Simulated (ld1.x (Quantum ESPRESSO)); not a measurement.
# Pseudopotential generation for At: TM, PBE, part 2 of 2

Do these settings give a usable potential? It is generated, then checked for transferability, scattering, ghosts and hardness.

ld1.x (Quantum ESPRESSO) 7.5; PBE, fully relativistic. The steps go on from the part before.

### 3 Configuration tests

At.test.in

```
 &input
   title='At', zed=85., rel=2, dft='PBE', iswitch=2,
   config='[Xe] 4f14 5d10 6s1.5 6p5.5', rel_dist='average'
 /
 &test
   file_pseudo='At.UPF', nconf=8,
   configts(1)='5s2 5p6 5d10 6s1.5 6p5.5',
   configts(2)='5s2 5p6 5d10 6s2 6p5',
   configts(3)='5s2 5p6 5d10 6s2 6p4',
   configts(4)='5s2 5p6 5d10 6s2 6p3',
   configts(5)='5s2 5p5 5d10 6s2 6p5',
   configts(6)='5s2 5p6 5d10 6s2 6p1',
   configts(7)='5s2 5p6 5d10 6s1 6p6',
   configts(8)='5s2 5p6 5d10 6s1 6p5'
 /
```

Launch:

```
ld1.x < At.test.in > At.test.out
```

At.test.out, the pseudopotential blocks, each with the warnings that came before it:

```text
     Warning: n=1, l=0 expected 0 nodes, found 1
     Warning: n=2, l=1 expected 0 nodes, found 1
     ---------------------- Testing the pseudopotential ----------------------

     At
     dirac relativistic calculation

     atomic number is 85.00   valence charge is 25.00
     dft =PBE   lsd =0 sic =0 latt =0  beta=0.20 tr2=1.0E-14
     mesh =1285 r(mesh) = 100.21809 xmin = -7.00 dx = 0.01250

     n l  j  nl             e AE (Ry)       e PS (Ry)    De AE-PS (Ry)
     1 0 0.5 5S   1( 2.00)      -13.71077      -13.71080        0.00003
     2 1 0.5 5P   1( 2.00)      -10.23982      -10.23981       -0.00001
     2 1 1.5 5P   1( 4.00)       -8.04830       -8.04831        0.00001
     3 2 1.5 5D   1( 4.00)       -3.12113       -2.94476       -0.17637  !
     3 2 2.5 5D   1( 6.00)       -2.83284       -2.94476        0.11192  !
     2 0 0.5 6S   1( 1.50)       -1.44823       -1.30430       -0.14393  !
     3 1 0.5 6P   1( 1.83)       -0.67751       -0.80264        0.12513  !
     3 1 1.5 6P   1( 3.67)       -0.45425       -0.47010        0.01585  !

     eps = 7.1E-15  iter = 19

     Etot =  -45854.835233 Ry,  -22927.417616 Ha, -623886.816382 eV
     Etotps =  -636.500299 Ry,    -318.250149 Ha,   -8660.027740 eV

     Ekin =     158.303526 Ry,      79.151763 Ha,    2153.829201 eV
     Encl =   -1069.863434 Ry,    -534.931717 Ha,  -14556.233570 eV
     Ehrt =     426.522521 Ry,     213.261261 Ha,    5803.134533 eV
     Ecxc =    -154.607136 Ry,     -77.303568 Ha,   -2103.537251 eV
     (Ecc =    -103.727250 Ry,     -51.863625 Ha,   -1411.281128 eV)
     Epseu=       3.144224 Ry,       1.572112 Ha,      42.779346 eV

     ---------------------- End of pseudopotential test ----------------------

     ---------------------- Testing the pseudopotential ----------------------

     At
     [...]
     n l  j  nl             e AE (Ry)       e PS (Ry)    De AE-PS (Ry)
     1 0 0.5 5S   1( 2.00)      -13.64990      -13.67819        0.02828  !
     2 1 0.5 5P   1( 2.00)      -10.17928      -10.20663        0.02735  !
     2 1 1.5 5P   1( 4.00)       -7.98850       -8.01376        0.02526  !
     3 2 1.5 5D   1( 4.00)       -3.06488       -2.90965       -0.15523  !
     3 2 2.5 5D   1( 6.00)       -2.77739       -2.90965        0.13227  !
     2 0 0.5 6S   1( 2.00)       -1.41387       -1.28069       -0.13317  !
     3 1 0.5 6P   1( 1.67)       -0.65065       -0.78119        0.13054  !
     3 1 1.5 6P   1( 3.33)       -0.43293       -0.45424        0.02131  !

     eps = 1.4E-15  iter = 17

     Etot =  -45855.292229 Ry,  -22927.646115 Ha, -623893.034136 eV
     Etotps =  -636.860516 Ry,    -318.430258 Ha,   -8664.928743 eV
     dEtot_ae =      -0.456996 Ry
     dEtot_ps =      -0.360217 Ry,   Delta E=      -0.096779 Ry

     [...]
     ---------------------- End of pseudopotential test ----------------------

     ---------------------- Testing the pseudopotential ----------------------

     At
     [...]
     n l  j  nl             e AE (Ry)       e PS (Ry)    De AE-PS (Ry)
     1 0 0.5 5S   1( 2.00)      -14.31356      -14.37971        0.06615  !
     2 1 0.5 5P   1( 2.00)      -10.84273      -10.90733        0.06460  !
     2 1 1.5 5P   1( 4.00)       -8.65150       -8.71240        0.06091  !
     3 2 1.5 5D   1( 4.00)       -3.72538       -3.60245       -0.12293  !
     3 2 2.5 5D   1( 6.00)       -3.43718       -3.60245        0.16527  !
     2 0 0.5 6S   1( 2.00)       -2.03790       -1.92568       -0.11222  !
     3 1 0.5 6P   1( 1.33)       -1.24349       -1.41555        0.17206  !
     3 1 1.5 6P   1( 2.67)       -0.99662       -1.04917        0.05255  !

     eps = 1.9E-15  iter = 17

     Etot =  -45854.505951 Ry,  -22927.252975 Ha, -623882.336273 eV
     Etotps =  -635.999461 Ry,    -317.999731 Ha,   -8653.213494 eV
     dEtot_ae =       0.329282 Ry
     dEtot_ps =       0.500838 Ry,   Delta E=      -0.171556 Ry

     [...]
     ---------------------- End of pseudopotential test ----------------------

     ---------------------- Testing the pseudopotential ----------------------

     At
     [...]
     n l  j  nl             e AE (Ry)       e PS (Ry)    De AE-PS (Ry)
     1 0 0.5 5S   1( 2.00)      -15.06307      -15.16792        0.10485  !
     2 1 0.5 5P   1( 2.00)      -11.59177      -11.69427        0.10250  !
     2 1 1.5 5P   1( 4.00)       -9.39952       -9.49617        0.09665  !
     3 2 1.5 5D   1( 4.00)       -4.46878       -4.37727       -0.09151  !
     3 2 2.5 5D   1( 6.00)       -4.17936       -4.37727        0.19791  !
     2 0 0.5 6S   1( 2.00)       -2.72775       -2.63568       -0.09207  !
     3 1 0.5 6P   1( 1.00)       -1.89823       -2.11620        0.21797  !
     3 1 1.5 6P   1( 2.00)       -1.62058       -1.70781        0.08723  !

     eps = 5.5E-15  iter = 19

     Etot =  -45853.114288 Ry,  -22926.557144 Ha, -623863.401732 eV
     Etotps =  -634.496536 Ry,    -317.248268 Ha,   -8632.765162 eV
     dEtot_ae =       1.720945 Ry
     dEtot_ps =       2.003763 Ry,   Delta E=      -0.282818 Ry

     [...]
     ---------------------- End of pseudopotential test ----------------------

     ---------------------- Testing the pseudopotential ----------------------

     At
     [...]
     n l  j  nl             e AE (Ry)       e PS (Ry)    De AE-PS (Ry)
     1 0 0.5 5S   1( 2.00)      -14.89520      -14.93733        0.04213  !
     2 1 0.5 5P   1( 1.67)      -11.40207      -11.44586        0.04379  !
     2 1 1.5 5P   1( 3.33)       -9.16824       -9.20689        0.03864  !
     3 2 1.5 5D   1( 4.00)       -4.16121       -4.00318       -0.15803  !
     3 2 2.5 5D   1( 6.00)       -3.85717       -4.00318        0.14600  !
     2 0 0.5 6S   1( 2.00)       -2.20843       -2.05335       -0.15509  !
     3 1 0.5 6P   1( 1.67)       -1.36491       -1.55429        0.18938  !
     3 1 1.5 6P   1( 3.33)       -1.08679       -1.13158        0.04479  !

     eps = 7.5E-15  iter = 16

     Etot =  -45845.987236 Ry,  -22922.993618 Ha, -623766.433258 eV
     Etotps =  -627.521745 Ry,    -313.760873 Ha,   -8537.868297 eV
     dEtot_ae =       8.847996 Ry
     dEtot_ps =       8.978553 Ry,   Delta E=      -0.130557 Ry

     [...]
     ---------------------- End of pseudopotential test ----------------------

     ---------------------- Testing the pseudopotential ----------------------

     At
     [...]
     n l  j  nl             e AE (Ry)       e PS (Ry)    De AE-PS (Ry)
     1 0 0.5 5S   1( 2.00)      -16.76115      -16.94949        0.18834  !
     2 1 0.5 5P   1( 2.00)      -13.28787      -13.47171        0.18384  !
     2 1 1.5 5P   1( 4.00)      -11.09139      -11.26326        0.17187  !
     3 2 1.5 5D   1( 4.00)       -6.14381       -6.11628       -0.02752  !
     3 2 2.5 5D   1( 6.00)       -5.85028       -6.11628        0.26600  !
     2 0 0.5 6S   1( 2.00)       -4.24732       -4.19909       -0.04822  !
     3 1 0.5 6P   1( 0.33)       -3.34173       -3.66852        0.32679  !
     3 1 1.5 6P   1( 0.67)       -2.99874       -3.16923        0.17049  !

     eps = 9.1E-15  iter = 16

     Etot =  -45848.313585 Ry,  -22924.156792 Ha, -623798.084844 eV
     Etotps =  -629.346083 Ry,    -314.673041 Ha,   -8562.689671 eV
     dEtot_ae =       6.521648 Ry
     dEtot_ps =       7.154216 Ry,   Delta E=      -0.632568 Ry

     [...]
     ---------------------- End of pseudopotential test ----------------------

     ---------------------- Testing the pseudopotential ----------------------

     At
     [...]
     n l  j  nl             e AE (Ry)       e PS (Ry)    De AE-PS (Ry)
     1 0 0.5 5S   1( 2.00)      -13.77056      -13.74241       -0.02815  !
     2 1 0.5 5P   1( 2.00)      -10.29926      -10.27200       -0.02726  !
     2 1 1.5 5P   1( 4.00)       -8.10697       -8.08190       -0.02507  !
     3 2 1.5 5D   1( 4.00)       -3.17622       -2.97896       -0.19726  !
     3 2 2.5 5D   1( 6.00)       -2.88714       -2.97896        0.09182  !
     2 0 0.5 6S   1( 1.00)       -1.48160       -1.32725       -0.15435  !
     3 1 0.5 6P   1( 2.00)       -0.70362       -0.82350        0.11987  !
     3 1 1.5 6P   1( 4.00)       -0.47500       -0.48554        0.01054  !

     eps = 8.7E-15  iter = 20

     Etot =  -45854.372736 Ry,  -22927.186368 Ha, -623880.523800 eV
     Etotps =  -636.137187 Ry,    -318.068594 Ha,   -8655.087353 eV
     dEtot_ae =       0.462496 Ry
     dEtot_ps =       0.363112 Ry,   Delta E=       0.099385 Ry

     [...]
     ---------------------- End of pseudopotential test ----------------------

     ---------------------- Testing the pseudopotential ----------------------

     At
     [...]
     n l  j  nl             e AE (Ry)       e PS (Ry)    De AE-PS (Ry)
     1 0 0.5 5S   1( 2.00)      -14.43818      -14.44227        0.00409
     2 1 0.5 5P   1( 2.00)      -10.96663      -10.97110        0.00446
     2 1 1.5 5P   1( 4.00)       -8.77380       -8.77909        0.00529  !
     3 2 1.5 5D   1( 4.00)       -3.84034       -3.67049       -0.16984  !
     3 2 2.5 5D   1( 6.00)       -3.55052       -3.67049        0.11998  !
     2 0 0.5 6S   1( 1.00)       -2.10954       -1.97207       -0.13748  !
     3 1 0.5 6P   1( 1.67)       -1.30208       -1.45842        0.15634  !
     3 1 1.5 6P   1( 3.33)       -1.04567       -1.08261        0.03694  !

     eps = 9.9E-15  iter = 16

     Etot =  -45853.537170 Ry,  -22926.768585 Ha, -623869.155333 eV
     Etotps =  -635.240138 Ry,    -317.620069 Ha,   -8642.882373 eV
     dEtot_ae =       1.298063 Ry
     dEtot_ps =       1.260161 Ry,   Delta E=       0.037902 Ry

     [...]
     ---------------------- End of pseudopotential test ----------------------
```

Energies count from the reference configuration 5s2 5p6 5d10 6s1.5 6p5.5; the error is all-electron less pseudo.

```csv
valence configuration,charge,ΔE all-electron (eV),error AE − PS (meV)
5s2 5p6 5d10 6s2 6p5,0,-6.218,-1317
5s2 5p6 5d10 6s2 6p4,+1,4.480,-2334
5s2 5p6 5d10 6s2 6p3,+2,23.415,-3848
5s2 5p5 5d10 6s2 6p5,+1,120.383,-1776
5s2 5p6 5d10 6s2 6p1,+4,88.732,-8607
5s2 5p6 5d10 6s1 6p6,0,6.293,+1352
5s2 5p6 5d10 6s1 6p5,+1,17.661,+516
```

### 4 Scattering by logarithmic derivatives

Taken from the files of the generation run. The phase is arctan(r·u′/u) with u = r·R, unwrapped, with energies in Ry. A pole is an energy at which the radial function vanishes at the test radius. The pseudo phase is shifted by a multiple of π to meet the all-electron one at the reference energy. Levels narrower than the energy grid can be missing from the poles. The last column is the largest difference on the grid between −1 and +1 Ry.

| channel | radius (bohr) | reference (Ry) | poles AE | poles PS | window around the reference with phases within 0.05 rad (Ry) | largest difference near zero (rad) |
| --- | --- | --- | --- | --- | --- | --- |
| s | 1.80 | -13.71 | -13.65, 4.23 | -13.65 | below -3.3 | 0.272 |
| p1/2 | 1.80 | -10.24 | -10.11 | -10.11, 4.58 | below -2.4 | 0.503 |
| p3/2 | 1.80 | -8.05 | -7.78 | -7.78 | below -0.1 | 0.127 |
| d3/2 | 1.80 | -3.12 | -2.35 | -2.11 | not even at the reference energy | 0.020 |
| d5/2 | 1.80 | -2.83 | -1.95 | -2.11 | not even at the reference energy | 0.019 |

Phases (rad) along the scan:

```tsv
E (Ry)	p1/2 AE	p1/2 PS	s AE	s PS
-16.00	1.415	1.415	1.407	1.407
-15.04	1.409	1.408	1.394	1.394
-14.08	1.400	1.400	1.333	1.334
-13.12	1.389	1.389	-1.713	-1.712
-12.16	1.372	1.372	-1.742	-1.741
-11.20	1.334	1.333	-1.757	-1.757
-10.24	-1.379	-1.379	-1.772	-1.772
-9.28	-1.730	-1.730	-1.789	-1.788
-8.32	-1.765	-1.766	-1.810	-1.808
-7.36	-1.790	-1.792	-1.835	-1.833
-6.40	-1.816	-1.819	-1.870	-1.866
-5.44	-1.848	-1.853	-1.920	-1.912
-4.48	-1.891	-1.900	-1.998	-1.982
-3.52	-1.953	-1.972	-2.140	-2.100
-2.56	-2.055	-2.098	-2.455	-2.339
-1.60	-2.249	-2.373	-3.234	-2.907
-0.64	-2.704	-3.100	-4.043	-3.771
0.32	-3.578	-4.006	-4.379	-4.241
1.28	-4.168	-4.382	-4.529	-4.443
2.24	-4.415	-4.543	-4.613	-4.549
3.20	-4.537	-4.631	-4.668	-4.615
4.16	-4.611	-4.691	-4.710	-4.661
```

### 5 Plane-wave convergence, by spherical Bessel functions

This step uses the generator's waves and projectors in a separate script. Basis: spherical Bessel functions vanishing at 20 bohr, q² up to the cutoff; potential fixed at the reference.

All-electron valence levels (Ry): 5s -13.7108, 6s -1.4482, 5p1/2 -10.2398, 6p1/2 -0.6775, 5p3/2 -8.0483, 6p3/2 -0.4542, 5d3/2 -3.1211, 5d5/2 -2.8328. The lowest levels of each channel (Ry) by cutoff; the last column sums, over occupied levels, occupation times the distance from the level at 400 Ry. A positive value at high cutoff is not a bound level.

```tsv
cutoff (Ry)	s #1	s #2	p1/2 #1	p1/2 #2	p3/2 #1	p3/2 #2	d3/2 #1	d5/2 #1	f #1	Σ f·Δε (mRy)
8	-11.3991	-0.6675	-5.0748	-0.1291	-4.5969	-0.1162	-0.4690	-0.4690	0.1129	56990.0
21	-12.0944	-0.8246	-9.4478	-0.5204	-7.7565	-0.3997	-2.1249	-2.1249	0.1129	15663.5
45	-13.4850	-1.2119	-10.2327	-0.7889	-8.0272	-0.4674	-2.9108	-2.9108	0.1129	1050.1
90	-13.6672	-1.2876	-10.2395	-0.8010	-8.0476	-0.4688	-2.9443	-2.9443	0.1129	114.9
140	-13.7078	-1.3016	-10.2398	-0.8011	-8.0482	-0.4689	-2.9444	-2.9444	0.1129	7.6
160	-13.7086	-1.3019	-10.2398	-0.8011	-8.0482	-0.4689	-2.9444	-2.9444	0.1129	5.4
230	-13.7105	-1.3025	-10.2398	-0.8011	-8.0482	-0.4689	-2.9444	-2.9444	0.1129	0.8
300	-13.7107	-1.3026	-10.2398	-0.8011	-8.0482	-0.4689	-2.9444	-2.9444	0.1129	0.2
400	-13.7108	-1.3026	-10.2398	-0.8011	-8.0482	-0.4689	-2.9444	-2.9444	0.1129	0.0
```

The sum stays within 10 mRy from 140 Ry and within 1 mRy from 230 Ry. The sum leaves out empty levels, which can need more. Ghost test: no level below the all-electron spectrum of its channel (s, p1/2, p3/2, d3/2, d5/2, f tested).

### 6 Outcome

The summary covers parts 1 to 2.

| quantity | value |
| --- | --- |
| cutoffs for 10 and 1 mRy, occupied levels | 140 Ry and 230 Ry |
| bound ghosts | none found |
| largest miss of a reference level | 2400 meV (5d) |
| largest test error (AE − PS) | -8607 meV, for 5s2 5p6 5d10 6s2 6p1 |
| largest phase difference near zero energy, channels read | 0.503 rad |

What this shows: Already in the reference configuration the 5d level is off by 2400 meV: its channel is the local one, which carries no spin-orbit splitting. By total energies transferability is poor: the largest error is 8607 meV on 88.7 eV, for 5s2 5p6 5d10 6s2 6p1. That test lies far up in energy; among those under 40 eV, nearer to bonding, the largest error is 3848 meV. It counts as very hard, with 140 Ry needed at the looser tolerance. The slowest occupied level is 5s: taken alone it needs 230 Ry to come within 1 mRy, against 160 Ry for 6s. It is free of bound ghosts as far as tested. Of the channels read, p1/2 scatters worst near zero energy, by up to 0.50 rad. These are tests on the free atom; a crystal test is still owed.

Timing: the calculation behind this needed 1.9 s of wall time on one thread (processor not recorded).
